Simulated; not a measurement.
# Be6Te6 ((BeTe)6 ring): the cost of one run

Computed with an electronic-structure code, Gaussian basis. Level: the settings change from run to run.

**1. The geometry**

The geometry comes from an earlier relaxation with r2SCAN-D4/def2-SVP; it is a stationary point, not always the lowest conformer. Te takes a core potential in def2 sets; no spin-orbit term is included.

12 atoms, charge 0, spin multiplicity 1.

Atoms are counted from 1 here; the program's logs count them from 0.

Bond lengths: Be1–Te2 2.237 Å, Be1–Te12 2.237 Å, Te2–Be3 2.252 Å, Be3–Te4 2.246 Å, Te4–Be5 2.245 Å, Be5–Te6 2.253 Å, Te6–Be7 2.237 Å, Be7–Te8 2.237 Å, Te8–Be9 2.252 Å, Be9–Te10 2.245 Å, Te10–Be11 2.245 Å, Be11–Te12 2.253 Å. Angles: Te2–Be1–Te12 171.4°, Be1–Te2–Be3 74.3°, Te2–Be3–Te4 173.6°, Be3–Te4–Be5 84.6°, Te4–Be5–Te6 172.8°, Be5–Te6–Be7 74.3°, Te6–Be7–Te8 171.4°, Be7–Te8–Be9 74.2°, Te8–Be9–Te10 173.6°, Be9–Te10–Be11 84.6°, Te10–Be11–Te12 172.6°, Be1–Te12–Be11 74.3°.

**2. B97M-V/def2-SVP**

Options: finite nuclei, high accuracy.

in.yaml

```yaml
crystal:
  periodic: [false, false, false]
  atoms:
    - {symbol: Be, position_ang: [-2.229007, 1.106247, 0.454552]}
    - {symbol: Te, position_ang: [-3.031484, -0.966390, 0.711377]}
    - {symbol: Be, position_ang: [-1.981480, -0.960650, -1.280705]}
    - {symbol: Te, position_ang: [-1.162822, -0.960979, -3.371674]}
    - {symbol: Be, position_ang: [0.670552, -0.073768, -2.426397]}
    - {symbol: Te, position_ang: [2.652713, 0.715796, -1.701570]}
    - {symbol: Be, position_ang: [2.233249, -1.095662, -0.458485]}
    - {symbol: Te, position_ang: [1.520676, -2.757924, 0.858154]}
    - {symbol: Be, position_ang: [1.239283, -0.867491, 2.049661]}
    - {symbol: Te, position_ang: [1.151394, 0.939455, 3.379289]}
    - {symbol: Be, position_ang: [0.069947, 1.892867, 1.657800]}
    - {symbol: Te, position_ang: [-1.133041, 3.028498, 0.127997]}
basis:
  gaussian: {orbitals: def2-SVP, nuclear_model: gaussian}
hamiltonian: {xc: {name: B97M-V}}
accuracy: high
output: {forces: true}
```

Started as:

```console
$ dft run in.yaml --threads 2 --pin off --events-out ev --progress --plain --max-ram 32768MiB --backend cpu
```

**Question.** How long does this run take on 2 threads of AMD EPYC 7R13, shared host, and how much memory does it need?

About 4.1 min, with a peak of 2.4 GiB.
